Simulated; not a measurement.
**RbLi (SMILES [Li][Rb]) at revPBE/STO-3G**

What is the vertical ionisation energy of RbLi at revPBE/STO-3G? 

The calculation is run with an electronic-structure code.

**1. The system as given**

RbLi: 2 atoms, total charge 0, spin state singlet. As SMILES, `[Li][Rb]`. The shape is that of a PBE0-D4/def2-TZVP optimisation.

Bond lengths: Li1–Rb2 3.553 Å.

**2. A single-point energy at revPBE/STO-3G**

File in.yaml:

```yaml
crystal:
  periodic: [false, false, false]
  atoms:
    - {symbol: Li, position_ang: [-0.000000, 0.000000, -0.201360]}
    - {symbol: Rb, position_ang: [0.000000, -0.000000, 3.351730]}
basis:
  gaussian:
    orbitals: STO-3G
total_charge: 0
hamiltonian:
  xc: {name: revPBE}
accuracy: high
```

The run is started by

```
$ dft run in.yaml --threads 1 --pin off --max-ram 3480MiB --events-out events.jsonl --progress --plain --runs-dir runs
```

What it wrote:

```text
Warning: RAYON_NUM_THREADS=1 ignored (pool sized by the plan → 1); use --threads N
Functional definition: revPBE
  name "revPBE"
  parameter kappa = 1.245
  parameter beta = 0.06672455060314922
  exchange = pbe_x(kappa = kappa, mu = beta*pi^2/3)
  correlation = pbe_c(beta = beta)
367 factors; integrals over basis functions are off by at most 4.5e-9 eV
mean field evaluation 1: about -79353.9757 eV, gradient 9.7e0 eV
mean field evaluation 2: about -79351.4063 eV, gradient 1.8e1 eV
mean field evaluation 4: about -79354.9467 eV, gradient 1.0e0 eV
mean field evaluation 8: about -79354.9543 eV, gradient 1.8e-2 eV
mean field evaluation 16: about -79354.9543 eV, gradient 2.3e-6 eV
mean field -79354.95432192 eV, -2916.2407826108 hartree, gradient 1.1e-9 eV, S^2 0.000000; 0 other end points of the search recorded, 0 dependent functions left out
reference -79354.95432499 eV, -2916.2407827233 hartree; 20, 20 occupied and 7, 7 virtual orbitals, 367 factors
Total energy: -79354.95432499 eV, -2916.2407827233 hartree
```

It took 2.2 s on 1 thread of Arm Neoverse V1, shared host; peak memory 0.12 GiB.

**3. The doublet cation at the same level**

File input.yaml:

```yaml
crystal:
  periodic: [false, false, false]
  atoms:
    - {symbol: Li, position_ang: [-0.000000, 0.000000, -0.201360]}
    - {symbol: Rb, position_ang: [0.000000, -0.000000, 3.351730]}
basis:
  gaussian:
    orbitals: STO-3G
hamiltonian:
  xc: {name: revPBE}
total_charge: 1
accuracy: high
magnetization:
  spin_polarized: true
  initial_magnetization: 1
```

The run is started by

```
$ dft run input.yaml --threads 1 --pin off --max-ram 3480MiB --events-out events.jsonl --progress --plain --runs-dir runs
```

What it wrote:

```text
Warning: RAYON_NUM_THREADS=1 ignored (pool sized by the plan → 1); use --threads N
[... 6 set-up lines as earlier in the session ...]
366 factors; integrals over basis functions are off by at most 4.5e-9 eV
mean field evaluation 1: about -79352.1595 eV, gradient 1.6e0 eV
mean field evaluation 2: about -79352.2296 eV, gradient 9.4e-1 eV
mean field evaluation 4: about -79352.2314 eV, gradient 9.8e-2 eV
mean field evaluation 8: about -79352.2316 eV, gradient 6.2e-5 eV
mean field evaluation 16: about -79352.2316 eV, gradient 1.4e-8 eV
mean field -79352.23160519 eV, -2916.1407246164 hartree, gradient 1.4e-8 eV, S^2 0.750006; 0 other end points of the search recorded, 0 dependent functions left out
reference -79352.23160904 eV, -2916.1407247577 hartree; 20, 19 occupied and 7, 8 virtual orbitals, 366 factors
Total energy: -79352.23160904 eV, -2916.1407247577 hartree
```

It took 3.3 s on 1 thread of Arm Neoverse V1, shared host; peak memory 0.17 GiB.

**4. Summary of results**

Level: revPBE/STO-3G.

| quantity | value |
| --- | --- |
| singlet RbLi: total energy | -2916.24078 Eh |
| doublet cation: total energy | -2916.14072 Eh |
| doublet cation: ⟨S²⟩ | 0.750 |
| vertical ionisation energy (to the doublet cation), in doubt | 2.723 eV |

What this shows: Removing an electron at fixed nuclei costs 2.72 eV (63 kcal/mol). In a minimal basis such a difference can be off by several eV, whatever the method. Relativity is left out (singlet RbLi) although the molecule holds a heavy atom. Relativity is left out (doublet cation) although the molecule holds a heavy atom.
